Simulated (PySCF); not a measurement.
**doublet [Br2]+ at 6 levels**

Wanted: a comparison of 6 runs (U-r2SCAN/aug-cc-pVTZ, U-revPBE/aug-cc-pVTZ, U-wB97X/aug-cc-pVTZ, UM06-L/aug-cc-pVTZ, UPBE/aug-cc-pVTZ, UPBE0/aug-cc-pVTZ) of doublet [Br2]+. The job is set up through a Python script.

The calculation is run with PySCF 2.14.0.

4 further runs of the same task are left out: 4 set aside as unsound or not needed. Runs told in other sessions of the task aren't counted.

### 1 Starting point

[Br2]+: 2 atoms, total charge +1, spin state doublet. As SMILES of the parent species, `BrBr`. Geometry: relaxed at GFN2-xTB. That shape belongs to the parent species and isn't relaxed for this state.

Bond lengths: Br1–Br2 2.282 Å.

### 2 A single-point energy at U-r2SCAN/aug-cc-pVTZ (run 1)

File mol.xyz:

```xyz
2

Br     0.973120    -0.325440     0.498590
Br    -0.973120     0.325440    -0.498590
```

File job.py:

```python
from pyscf import gto, dft

mol = gto.M(
    atom='mol.xyz',
    spin=1,
    verbose=3,
    max_memory=1860,
    charge=1,
    basis='aug-cc-pvtz',
)

myscf = dft.UKS(mol)
myscf.xc = 'r2scan'
myscf.conv_tol = 1e-10
myscf.grids.level = 5
myscf.kernel()
if not myscf.converged:
    myscf = myscf.newton().run(myscf.mo_coeff, myscf.mo_occ)

energy = myscf.e_tot
print(f'total energy: {energy:.8f} hartree')
```

The run is started by

```
OMP_NUM_THREADS=1 python job.py
```

What it wrote:

```text
WARN: HOMO -0.274656490891277 >= LUMO -0.274656490891276

converged SCF energy = -5147.97720459829  <S^2> = 0.75381278  2S+1 = 2.0038092
total energy: -5147.97720460 hartree
```

Wall time 37 s (1 thread of Arm Neoverse V2, shared host); peak memory 0.68 GiB.

### 3 A single-point energy at U-revPBE/aug-cc-pVTZ (run 2)

File geometry.xyz:

```xyz
2

Br     0.973120    -0.325440     0.498590
Br    -0.973120     0.325440    -0.498590
```

File run.py:

```python
from pyscf import gto, dft

system = gto.M(
    atom='geometry.xyz',
    spin=1,
    verbose=3,
    charge=1,
    max_memory=1860,
    basis='aug-cc-pvtz',
)

myscf = dft.UKS(system, xc='revpbe')
myscf.grids.level = 5
myscf.conv_tol = 1e-10
myscf.kernel()
if not myscf.converged:
    myscf = myscf.newton().run(myscf.mo_coeff, myscf.mo_occ)

e_final = myscf.e_tot
print(f'total energy: {e_final:.8f} hartree')
```

The run is started by

```
OMP_NUM_THREADS=1 python run.py
```

What it wrote:

```text
WARN: HOMO -0.507755454416677 >= LUMO -0.507017226656683

WARN: HOMO -0.506150256947601 >= LUMO -0.505427851160499

WARN: HOMO -0.50513203036178 >= LUMO -0.504572250049363

WARN: HOMO -0.505770931694749 >= LUMO -0.504911485166704

converged SCF energy = -5147.58024943473  <S^2> = 0.75197111  2S+1 = 2.0019701
total energy: -5147.58024943 hartree
```

Wall time 24 s (1 thread of Arm Neoverse V2, shared host); peak memory 0.63 GiB.

### 4 The energy at U-wB97X/aug-cc-pVTZ (run 3)

File job.py:

```python
from pyscf import gto, dft

mol = gto.M(
    atom=[
    ('Br', (0.973120, -0.325440, 0.498590)),
    ('Br', (-0.973120, 0.325440, -0.498590)),
],
    spin=1,
    charge=1,
    basis='aug-cc-pvtz',
    verbose=3,
    max_memory=1860,
)

myscf = dft.UKS(mol)
myscf.xc = 'wb97x'
myscf.conv_tol = 1e-10
myscf.grids.level = 5
myscf.kernel()
if not myscf.converged:
    myscf = myscf.newton().run(myscf.mo_coeff, myscf.mo_occ)

etot = myscf.e_tot
print('Final energy', etot)
```

The run is started by

```
OMP_NUM_THREADS=1 python job.py
```

What it wrote:

```text
WARN: HOMO -0.325191199827462 >= LUMO -0.325191199827461

converged SCF energy = -5148.05863415393  <S^2> = 0.75675703  2S+1 = 2.0067457
Final energy -5148.058634153927
```

Run time: 58 s. Hardware: 1 thread of Arm Neoverse V2, shared host; peak memory 0.63 GiB.

Runs 4 to 5 aren't shown in full; the table further down has their settings and results.

### 5 A single-point energy at UPBE0/aug-cc-pVTZ (run 6)

File input.py:

```python
from pyscf import gto, dft

mol = gto.Mole()
mol.atom = '''
Br       0.973120      -0.325440       0.498590
Br      -0.973120       0.325440      -0.498590
'''
mol.max_memory = 1860
mol.spin = 1
mol.charge = 1
mol.verbose = 3
mol.basis = 'aug-cc-pvtz'
mol.build()

mf = dft.UKS(mol, xc='pbe0')
mf.conv_tol = 1e-10
mf.grids.level = 5
mf.kernel()
if not mf.converged:
    mf = mf.newton().run(mf.mo_coeff, mf.mo_occ)

etot = mf.e_tot
print('Final energy', etot)
```

The run is started by

```
OMP_NUM_THREADS=1 python input.py
```

What it wrote:

```text
converged SCF energy = -5147.41253936658  <S^2> = 0.75424234  2S+1 = 2.0042379
Final energy -5147.412539366583
```

It took 20 s on 1 thread of Arm Neoverse V2, shared host; peak memory 0.63 GiB.

### 6 Overview of the runs

| run | level | energy (Eh) | HOMO energy (eV) | LUMO energy (eV) | ⟨S²⟩ | wall time |
| --- | --- | --- | --- | --- | --- | --- |
| 1 | U-r2SCAN/aug-cc-pVTZ | -5147.977205 | -14.12 | -13.81 | 0.754 | 37 s |
| 2 | U-revPBE/aug-cc-pVTZ | -5147.580249 | -13.78 | -13.72 | 0.752 | 24 s |
| 3 | U-wB97X/aug-cc-pVTZ | -5148.058634 | -17.49 | -10.93 | 0.757 | 58 s |
| 4 | UM06-L/aug-cc-pVTZ | -5147.830969 | -13.88 | -13.40 | 0.755 | 37 s |
| 5 | UPBE/aug-cc-pVTZ | -5147.247765 | -13.82 | -13.79 | 0.752 | 24 s |
| 6 | UPBE0/aug-cc-pVTZ | -5147.412539 | -15.16 | -13.02 | 0.754 | 20 s |

### 7 Results

| quantity | value |
| --- | --- |
| run 6: total energy | -5147.41254 Eh |
| run 6: HOMO energy (highest over α and β) | -15.16 eV |
| run 6: LUMO energy (lowest over α and β) | -13.02 eV |
| run 6: ⟨S²⟩ | 0.754 |

What this shows: Totals of different functionals can't be ranked against each other. All runs together took 3.3 min, the longest 58 s.
